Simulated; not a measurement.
# InGa7As8: lattice vibrations and screening, part 4 of 4

This session takes InGa7As8 and sets out to find the equilibrium cell, tighten the relaxation for response calculations and get the zone-centre modes.

DFT PBEsol, scalar-relativistic, plane waves, PAW.

## 6. Zone-centre modes

input.yaml

```yaml
crystal:
  lattice:
    - [0.0, 0.0, -6.6346495817]
    - [4.0270370412, 6.9750327593, 0.0]
    - [4.0270370412, -6.9750327593, 0.0]
  atoms:
    - { symbol: In, position: [-0.0020319315, 0.1666666667, 0.3333333333] }
    - { symbol: Ga, position: [0.0003008457, 0.1663098649, 0.8331549325] }
    - { symbol: Ga, position: [0.0003008457, 0.6668450675, 0.3336901351] }
    - { symbol: Ga, position: [0.0003008457, 0.6668450675, 0.8331549325] }
    - { symbol: Ga, position: [0.5003286547, 0.3356334314, 0.6712668628] }
    - { symbol: Ga, position: [0.5003286547, 0.3356334314, 0.1643665686] }
    - { symbol: Ga, position: [0.5000638283, 0.8333333333, 0.6666666667] }
    - { symbol: Ga, position: [0.5003286547, 0.8287331372, 0.1643665686] }
    - { symbol: As, position: [0.6045449354, 0.1666666667, 0.3333333333] }
    - { symbol: As, position: [0.6282758595, 0.1654108844, 0.8327054422] }
    - { symbol: As, position: [0.6282758595, 0.6672945578, 0.3345891156] }
    - { symbol: As, position: [0.6282758595, 0.6672945578, 0.8327054422] }
    - { symbol: As, position: [0.1306208292, 0.3407248565, 0.6814497131] }
    - { symbol: As, position: [0.1306208292, 0.3407248565, 0.1592751435] }
    - { symbol: As, position: [0.1268446006, 0.8333333333, 0.6666666667] }
    - { symbol: As, position: [0.1306208292, 0.8185502869, 0.1592751435] }
basis:
  ecutwfc: 420
kpoints:
  mp_grid: { grid: [2, 3, 3] }
hamiltonian:
  xc: pbesol
scf:
  occupations: { method: gaussian, width: 0.01 }
output:
  eigenvalues: true
phonons:
  method: dfpt
  eigenvectors: true
```

On the command line:

```bash
dft run input.yaml --threads 4 --pin off --max-ram 10240MiB --backend cpu --events-out ev --progress --plain --runs-dir out
```

What it wrote:

```text
Warning: RAYON_NUM_THREADS=4 ignored (pool sized by the plan → 4); use --threads N
Engine: dft, x86_64-unknown-linux-gnu
Pseudopotentials: kind: paw
Pseudopotential: In, paw, valence charge 13, recommended cutoff 420 eV (normal), In.paw
Pseudopotential: Ga, paw, valence charge 13, recommended cutoff 420 eV (normal), Ga.paw
Pseudopotential: As, paw, valence charge 15, recommended cutoff 420 eV (normal), As.paw
Functional definition: PBEsol
  exchange = pbesol_x
  correlation = pbesol_c
Crystal: 16 atoms, lattice volume = 372.718 Å³
Basis set: ecut = 420 eV, 7289 PW (Γ), exchange–correlation on 90×108×108 points (8 copies of the dense FFT grid, shifted against one another)
Bands: 135, of which v1, the nominal top of the filled ones, is band 112 counted from 1 (111 counted from 0)
Symmetry: 6 space group operations
k-points: 10 of 18 (irreducible under 1 space group operation, time reversal used)
Non-local potential: In, projectors of the file, l = 0: 2, l = 1: 2, l = 2: 2, l = 3: 2
Non-local potential: Ga, projectors of the file, l = 0: 2, l = 1: 2, l = 2: 3, l = 3: 1
Non-local potential: As, projectors of the file, l = 0: 2, l = 1: 2, l = 2: 3, l = 3: 1
PAW form: soft (Blöchl's): semilocal exchange-correlation on the pseudo side does not see the compensation charge
PAW frozen core: In, regenerated for the run's functional, and the local potential with it (the file was generated under x = pbe(κ = 0.804, μ = 0.2195149727645171), c = pbe(β = 0.06672455060314922))
PAW frozen core: Ga, regenerated for the run's functional, and the local potential with it (the file was generated under x = pbe(κ = 0.804, μ = 0.2195149727645171), c = pbe(β = 0.06672455060314922))
PAW frozen core: As, regenerated for the run's functional, and the local potential with it (the file was generated under x = pbe(κ = 0.804, μ = 0.2195149727645171), c = pbe(β = 0.06672455060314922))
PAW one-centre angular grid: In, 590 points (default); XC on 64 Gauss nodes
PAW one-centre angular grid: Ga, 590 points (default); XC on 64 Gauss nodes
PAW one-centre angular grid: As, 590 points (default); XC on 64 Gauss nodes
Initial density: superposition of atomic densities (neutral atoms: chi_scale 0, normalization atom), corrected by the library's trained network
Initial wavefunctions: pseudopotential atomic-orbital guess
Functional: x = pbesol(κ = 0.804, μ = 0.12345679012345678), c = pbesol(β = 0.046)
SCF iter   1: F=—  HF=-70236.519379 eV  |F-HF|=—  |Δ(HF+E_count)|=         —  Δρ=3.16e-3  dr2=5.78e-2  ethr=1.77e-3  ⟨swp⟩=6.0  Hψ=4918  notcnv=0  defer=7
preconditioner: auto → Resta (q_TF=auto, 2.506 Å⁻¹)  ε∞=3.6  [insulator: Δε(μ)=0.208 eV  Ē_g=14.344 eV  σ=0.010 eV  W_gap=1.00  n_scr=94 (ndim 8)  ℏωp=23.1 eV  f_vac=0.085  D(μ)=0.00/eV (n_scr^D=0)  ε∞_Penn≈3.6]
SCF iter   2: F=—  HF=-70236.492583 eV  |F-HF|=—  |Δ(HF+E_count)|=   2.68e-2  Δρ=1.50e-3  dr2=1.30e-2  ethr=2.58e-5  ⟨swp⟩=3.1  Hψ=2760  notcnv=0  defer=151
SCF iter   3: F=—  HF=-70236.490399 eV  |F-HF|=—  |Δ(HF+E_count)|=   2.18e-3  Δρ=4.83e-4  dr2=1.45e-3  ethr=5.81e-6  ⟨swp⟩=2.3  Hψ=1772  notcnv=0  defer=151
SCF iter   4: F=—  HF=-70236.490499 eV  |F-HF|=—  |Δ(HF+E_count)|=   1.00e-4  Δρ=2.05e-4  dr2=2.38e-4  ethr=6.48e-7  ⟨swp⟩=2.0  Hψ=1998  notcnv=0  defer=151
SCF iter   5: F=—  HF=-70236.490483 eV  |F-HF|=—  |Δ(HF+E_count)|=   1.57e-5  Δρ=1.09e-4  dr2=4.49e-5  ethr=1.06e-7  ⟨swp⟩=2.0  Hψ=1919  notcnv=0  defer=151
SCF iter   6: F=—  HF=-70236.490516 eV  |F-HF|=—  |Δ(HF+E_count)|=   3.28e-5  Δρ=2.40e-5  dr2=2.71e-6  ethr=2.00e-8  ⟨swp⟩=2.0  Hψ=1919  notcnv=0  defer=151
SCF iter   7: F=—  HF=-70236.490590 eV  |F-HF|=—  |Δ(HF+E_count)|=   7.33e-5  Δρ=7.30e-6  dr2=2.34e-7  ethr=1.21e-9  ⟨swp⟩=2.0  Hψ=2319  notcnv=0  defer=151
SCF iter   8: F=—  HF=-70236.490590 eV  |F-HF|=—  |Δ(HF+E_count)|=   3.61e-7  Δρ=2.24e-6  dr2=2.92e-8  ethr=1.04e-10  ⟨swp⟩=2.0  Hψ=2319  notcnv=0  defer=151
SCF iter   9: F=—  HF=-70236.490590 eV  |F-HF|=—  |Δ(HF+E_count)|=   3.78e-8  Δρ=1.27e-6  dr2=6.59e-9  ethr=1.30e-11  ⟨swp⟩=2.0  Hψ=2289  notcnv=0  defer=151
SCF iter  10: F=—  HF=-70236.490590 eV  |F-HF|=—  |Δ(HF+E_count)|=   2.34e-9  Δρ=3.97e-7  dr2=5.99e-10  ethr=2.94e-12  ⟨swp⟩=2.0  Hψ=2259  notcnv=0  defer=151
SCF iter  11: F=—  HF=-70236.490590 eV  |F-HF|=—  |Δ(HF+E_count)|=  1.60e-10  Δρ=2.02e-7  dr2=1.46e-10  ethr=1.00e-12  ⟨swp⟩=2.0  Hψ=2055  notcnv=0  defer=151
SCF iter  12: F=—  HF=-70236.490590 eV  |F-HF|=—  |Δ(HF+E_count)|=  2.91e-11  Δρ=8.20e-8  dr2=2.20e-11  ethr=1.00e-12  ⟨swp⟩=2.0  Hψ=1413  notcnv=0  defer=151
SCF iter  13: F=-70236.490590 eV  HF=-70236.490590 eV  |F-HF|=0.00e0  |Δ(HF+E_count)|=  2.91e-11  Δρ=2.65e-8  dr2=3.22e-12  ethr=1.00e-12  ⟨swp⟩=11.0  Hψ=7829  notcnv=0
SCF 1 converged in 13 iterations: F = -70236.490590 eV  dr2 = 3.22e-12
DFPT response loops at Γ: preconditioner auto → Resta (q_TF=auto, 2.506 Å⁻¹)  ε∞=16.8 (no band partly filled); β = 1.00, the filter's whole step (`scf.mixing.beta` (0.50) is not read by the response loops at its default; to damp them type it under 1.00, their step now; it binds the ground state too); Broyden in place of MSR1
SCF converged after 13 iterations
Free energy (F): -70236.490590 eV
Harris-Foulkes:  -70236.490590 eV  (|F-HF|=0.00e0)
Internal energy: -70236.490590 eV  (E = F + TS)
E sigma→0 (E₀):  -70236.490590 eV
Fermi energy:    8.175121 eV
--- Per-component energies (eV) ---
  E_band       = -2538.934263
  E_kinetic    = 1882.381270
  E_local      = -30886.322260  (includes V_loc(G=0)·N_el)
  E_nonlocal   = -1994.833818
  E_hartree    = 15469.855266
  E_xc         = -1321.912467
  E_vxc        = -1140.048189  (∫ρ·V_xc dr)
  E_paw        = -32078.595132  (= ΣΔE_a)
  E_vpaw       = -1339.820996  (= ΣTr[D̂ρ^β])
  E_aug_tail   = -0.000797  (compensation charges beyond the density's cutoff)
  E_ewald      = -21321.070828
  E_core_change = 14.008177  (= ΣΔE_core)
  E_smearing   = -0.000000  (= −TS)
  E_closure    = 0.000000  (closes the sum)
  Σ components = -70236.490590   (vs F -70236.490590, Δ=0.00e0)
--- Band table (eV; the first three rows and the last of 10) ---
  k-point 0: bands = ["-27.2541", "-27.2504", "-27.2504", "-27.2475", "-27.2469", "-27.2469", "-27.2442", "-27.2442", "-27.2441", "-27.2436", "-27.2436", "-27.2436", "-27.2417", "-27.2417", "-27.2359", "-27.2354", "-27.2354", "-27.2350", "-27.2350", "-27.2343", "-27.1734", "-27.1709", "-27.1709", "-27.1627", "-27.1627", "-27.1060", "-27.1056", "-27.1056", "-27.1001", "-27.1001", "-27.0997", "-27.0980", "-27.0973", "-27.0973", "-27.0894", "-27.0894", "-27.0880", "-27.0856", "-27.0849", "-27.0849", "-6.9410", "-6.9410", "-6.9329", "-6.9081", "-6.9046", "-6.9013", "-6.9013", "-6.8416", "-6.8416", "-6.8301", "-6.8200", "-6.8200", "-6.8166", "-6.8166", "-6.8157", "-6.8107", "-6.8002", "-6.8002", "-6.7970", "-6.7970", "-6.7887", "-6.7840", "-6.7840", "-6.7815", "-6.7738", "-6.7738", "-6.7650", "-6.7650", "-6.7606", "-6.7536", "-6.7533", "-6.7533", "-6.7395", "-6.7381", "-6.7381", "-6.3629", "-6.3629", "-6.3566", "-6.2200", "-6.2200", "-4.6629", "-2.9999", "-2.9999", "-2.9649", "-2.9268", "-2.2403", "-2.1981", "-2.1981", "1.1571", "1.1571", "1.3403", "1.5060", "2.2275", "2.2275", "2.4729", "3.9370", "3.9370", "4.0484", "5.3182", "5.3498", "5.3498", "5.6515", "5.6645", "5.6645", "6.7239", "6.7239", "6.8092", "6.9670", "6.9670", "7.8513", "8.0680", "8.0680", "8.2819", "8.6767", "9.2730", "9.3348", "9.3348", "10.2228", "10.2727", "10.2727", "11.5335", "11.5335", "11.7016", "11.7016", "11.8063", "11.8807", "12.4365", "12.6207", "12.6207", "13.4111", "13.4111", "13.4751", "13.4751", "13.5944", "14.0077"]
  k-point 1: bands = ["-27.2541", "-27.2504", "-27.2504", "-27.2473", "-27.2470", "-27.2469", "-27.2443", "-27.2441", "-27.2440", "-27.2437", "-27.2437", "-27.2436", "-27.2417", "-27.2417", "-27.2358", "-27.2355", "-27.2353", "-27.2350", "-27.2349", "-27.2344", "-27.1734", "-27.1709", "-27.1709", "-27.1627", "-27.1627", "-27.1059", "-27.1056", "-27.1056", "-27.1001", "-27.1001", "-27.0998", "-27.0979", "-27.0974", "-27.0973", "-27.0894", "-27.0892", "-27.0882", "-27.0856", "-27.0850", "-27.0849", "-6.9372", "-6.9352", "-6.9290", "-6.9147", "-6.9019", "-6.8998", "-6.8852", "-6.8550", "-6.8377", "-6.8278", "-6.8236", "-6.8217", "-6.8177", "-6.8152", "-6.8120", "-6.8112", "-6.8015", "-6.8013", "-6.7976", "-6.7965", "-6.7924", "-6.7878", "-6.7846", "-6.7784", "-6.7750", "-6.7722", "-6.7689", "-6.7662", "-6.7641", "-6.7538", "-6.7511", "-6.7501", "-6.7428", "-6.7415", "-6.7378", "-6.3687", "-6.3640", "-6.3562", "-6.2203", "-6.2202", "-4.3811", "-3.6292", "-3.0580", "-3.0130", "-2.7399", "-2.3069", "-2.1580", "-2.1518", "1.2701", "1.3137", "1.4204", "1.7440", "2.4838", "2.6464", "3.4364", "3.8602", "3.9842", "4.0185", "4.5631", "4.5847", "5.0443", "5.6078", "5.7064", "5.8052", "5.8408", "6.0021", "6.0578", "6.3473", "6.4341", "7.1061", "7.4822", "7.7311", "9.4755", "9.7395", "9.9878", "10.3864", "10.7431", "10.8110", "11.0470", "11.0832", "11.4530", "11.4769", "11.5963", "11.9409", "12.0879", "12.2680", "12.5937", "12.7194", "13.0645", "13.1924", "13.4101", "13.5034", "13.6390", "14.3859", "14.3972"]
  k-point 2: bands = ["-27.2541", "-27.2504", "-27.2504", "-27.2473", "-27.2470", "-27.2469", "-27.2443", "-27.2441", "-27.2440", "-27.2437", "-27.2437", "-27.2436", "-27.2417", "-27.2417", "-27.2358", "-27.2355", "-27.2353", "-27.2350", "-27.2349", "-27.2344", "-27.1734", "-27.1709", "-27.1709", "-27.1627", "-27.1627", "-27.1059", "-27.1056", "-27.1056", "-27.1001", "-27.1001", "-27.0998", "-27.0979", "-27.0974", "-27.0973", "-27.0894", "-27.0892", "-27.0882", "-27.0856", "-27.0850", "-27.0849", "-6.9372", "-6.9352", "-6.9290", "-6.9147", "-6.9019", "-6.8998", "-6.8852", "-6.8550", "-6.8377", "-6.8278", "-6.8236", "-6.8217", "-6.8177", "-6.8152", "-6.8120", "-6.8112", "-6.8015", "-6.8013", "-6.7976", "-6.7965", "-6.7924", "-6.7878", "-6.7846", "-6.7784", "-6.7750", "-6.7722", "-6.7689", "-6.7662", "-6.7641", "-6.7538", "-6.7511", "-6.7501", "-6.7428", "-6.7415", "-6.7378", "-6.3687", "-6.3640", "-6.3562", "-6.2203", "-6.2202", "-4.3811", "-3.6292", "-3.0580", "-3.0130", "-2.7399", "-2.3069", "-2.1580", "-2.1518", "1.2701", "1.3137", "1.4204", "1.7440", "2.4838", "2.6464", "3.4364", "3.8602", "3.9842", "4.0185", "4.5631", "4.5847", "5.0443", "5.6078", "5.7064", "5.8052", "5.8408", "6.0021", "6.0578", "6.3473", "6.4341", "7.1061", "7.4822", "7.7311", "9.4755", "9.7395", "9.9878", "10.3864", "10.7431", "10.8110", "11.0470", "11.0832", "11.4530", "11.4769", "11.5963", "11.9409", "12.0879", "12.2680", "12.5937", "12.7194", "13.0645", "13.1924", "13.4101", "13.5034", "13.6390", "14.3859", "14.3972"]
  k-point 9: bands = ["-27.2541", "-27.2504", "-27.2504", "-27.2473", "-27.2470", "-27.2469", "-27.2443", "-27.2441", "-27.2440", "-27.2437", "-27.2437", "-27.2436", "-27.2417", "-27.2417", "-27.2358", "-27.2355", "-27.2354", "-27.2350", "-27.2349", "-27.2344", "-27.1734", "-27.1709", "-27.1709", "-27.1627", "-27.1627", "-27.1059", "-27.1056", "-27.1056", "-27.1001", "-27.1001", "-27.0998", "-27.0979", "-27.0974", "-27.0973", "-27.0894", "-27.0892", "-27.0882", "-27.0856", "-27.0850", "-27.0849", "-6.9319", "-6.9278", "-6.9199", "-6.9064", "-6.9014", "-6.9014", "-6.8894", "-6.8656", "-6.8364", "-6.8290", "-6.8218", "-6.8196", "-6.8184", "-6.8142", "-6.8128", "-6.8108", "-6.8056", "-6.8042", "-6.7987", "-6.7973", "-6.7953", "-6.7901", "-6.7870", "-6.7768", "-6.7728", "-6.7692", "-6.7678", "-6.7652", "-6.7645", "-6.7541", "-6.7514", "-6.7509", "-6.7445", "-6.7426", "-6.7388", "-6.3692", "-6.3651", "-6.3540", "-6.2210", "-6.2207", "-3.7634", "-3.7068", "-3.1137", "-3.0431", "-2.6966", "-2.6593", "-2.5780", "-2.5597", "1.5258", "1.5403", "1.5903", "1.7918", "2.1828", "2.4305", "3.4912", "3.6101", "4.9056", "4.9362", "5.0346", "5.0534", "5.6137", "5.6572", "5.9357", "6.0092", "6.0173", "6.0701", "6.0820", "6.1754", "6.3023", "6.4365", "6.8222", "7.0617", "9.5664", "9.6819", "9.9537", "9.9816", "10.0761", "10.0941", "10.2719", "10.5621", "11.4560", "11.5910", "11.8828", "11.8913", "11.9260", "11.9822", "12.0532", "12.2936", "13.0841", "13.2694", "13.4236", "13.5247", "13.5416", "13.5914", "13.6162"]
--- Phonons (Γ-DFPT): 16 representative perturbations + reference, on 10 of 18 k-points (Σ response iterations 72) ---
  k mesh reduced under 1 symmetry operation, with k and −k counted as one. Each operation leaves every solved perturbation unchanged. A smaller set is not used because it would not reduce the number of displacements times k-points to solve
  ASR residual: 1.686e-4 → 0.000e0 eV/Å²; symmetrization residual: 8.286e-5 eV/Å²
  ASR residual per site (eV/Å²): 9.50e-5 1.12e-4 1.12e-4 1.44e-4 1.62e-4 1.65e-4 1.69e-4 1.62e-4 3.15e-5 3.27e-5 3.27e-5 4.33e-5 1.07e-5 1.07e-5 3.07e-5 1.07e-5
  Γ frequencies (cm⁻¹): 0.00 0.00 0.00 44.71 44.71 52.63 52.63 54.29 66.68 66.68 68.85 74.85 86.62 86.62 93.76 95.11 95.11 160.33 160.33 163.82 186.75 188.73 188.73 195.71 210.86 210.86 212.26 225.41 225.41 226.80 231.36 236.71 236.71 237.75 241.80 242.91 242.91 246.62 246.62 249.08 249.08 249.83 254.45 256.96 256.96 260.00 260.00 260.13
  non-analytic LO–TO correction: not included (Born effective charges unavailable; polar crystals: no LO–TO splitting at Γ)
```

It took 7 min on 4 threads of Intel Xeon Platinum 8259CL at 2.50GHz (Skylake/Cascade Lake), shared host; peak memory 2.8 GiB.

Optical levels at the zone centre, without the three acoustic modes (i: imaginary):

| cm⁻¹ | meV | modes |
| --- | --- | --- |
| 45 | 5.5 | 2 |
| 53 | 6.5 | 2 |
| 54 | 6.7 | 1 |
| 67 | 8.3 | 2 |
| 69 | 8.5 | 1 |
| 75 | 9.3 | 1 |
| 87 | 10.7 | 2 |
| 94 | 11.6 | 1 |
| 95 | 11.8 | 2 |
| 160 | 19.9 | 2 |
| 164 | 20.3 | 1 |
| 187 | 23.2 | 1 |
| 189 | 23.4 | 2 |
| 196 | 24.3 | 1 |
| 211 | 26.1 | 2 |
| 212 | 26.3 | 1 |
| 225 | 27.9 | 2 |
| 227 | 28.1 | 1 |
| 231 | 28.7 | 1 |
| 237 | 29.3 | 2 |
| 238 | 29.5 | 1 |
| 242 | 30.0 | 1 |
| 243 | 30.1 | 2 |
| 247 | 30.6 | 2 |
| 249 | 30.9 | 2 |
| 250 | 31.0 | 1 |
| 254 | 31.5 | 1 |
| 257 | 31.9 | 2 |
| 260 | 32.2 | 2 |
| 260 | 32.3 | 1 |

Displacements in the lowest optical mode (45 cm⁻¹), eigenvector over the root of the mass, scaled so that the longest move is 1. It is one member of a degenerate level, so its direction within the level is arbitrary.

| atom | x | y | z |
| --- | --- | --- | --- |
| In1 | -0.97 | 0.26 | 0.00 |
| Ga2 | -0.04 | 0.36 | -0.01 |
| Ga3 | 0.11 | -0.21 | 0.01 |
| Ga4 | -0.45 | -0.05 | 0.00 |
| Ga5 | 0.32 | -0.05 | 0.04 |
| Ga6 | 0.43 | -0.08 | -0.01 |
| Ga7 | 0.53 | -0.14 | 0.00 |
| Ga8 | 0.35 | -0.16 | -0.03 |
| As9 | 0.29 | -0.08 | 0.00 |
| As10 | 0.45 | -0.03 | 0.00 |
| As11 | 0.49 | -0.18 | 0.00 |
| As12 | 0.34 | -0.14 | 0.00 |
| As13 | -0.75 | 0.40 | 0.08 |
| As14 | -0.10 | 0.22 | -0.02 |
| As15 | 0.17 | -0.04 | 0.00 |
| As16 | -0.58 | -0.24 | -0.06 |

Displacements in the highest mode (260 cm⁻¹), eigenvector over the root of the mass, scaled so that the longest move is 1.

| atom | x | y | z |
| --- | --- | --- | --- |
| In1 | 0.00 | 0.00 | -0.07 |
| Ga2 | -0.19 | -0.11 | 0.98 |
| Ga3 | 0.19 | -0.11 | 0.98 |
| Ga4 | 0.00 | 0.22 | 0.98 |
| Ga5 | -0.08 | 0.05 | 0.77 |
| Ga6 | 0.00 | -0.09 | 0.77 |
| Ga7 | 0.00 | 0.00 | 0.75 |
| Ga8 | 0.08 | 0.05 | 0.77 |
| As9 | 0.00 | 0.00 | 0.07 |
| As10 | -0.01 | -0.01 | -0.85 |
| As11 | 0.01 | -0.01 | -0.85 |
| As12 | 0.00 | 0.01 | -0.85 |
| As13 | -0.45 | 0.26 | -0.78 |
| As14 | 0.00 | -0.52 | -0.78 |
| As15 | 0.00 | 0.00 | -0.62 |
| As16 | 0.45 | 0.26 | -0.78 |

## 7. Outcome

The summary covers parts 1 to 4. Changes of volume or cell count from the first structure of part 1.

| quantity | value |
| --- | --- |
| relaxed cell | a = 8.054 Å, b = 8.054 Å, c = 6.635 Å, α = 90.00°, β = 90.00°, γ = 120.00° |
| space group (0.01 Å) | P3m1 (No. 156) |
| volume | 23.29 Å³/atom |
| formation energy (elements from runs with the same settings, not shown) | -0.28 eV/atom |
| optical modes at Γ (without the LO field) | 45 to 260 cm⁻¹ |

**Reading.** Relaxation lowered the volume by 0.5 %. No zone-centre mode is imaginary. That tests stability at Γ alone. These are transverse frequencies: in a polar insulator the field of longitudinal modes, left out here, lifts some of them.
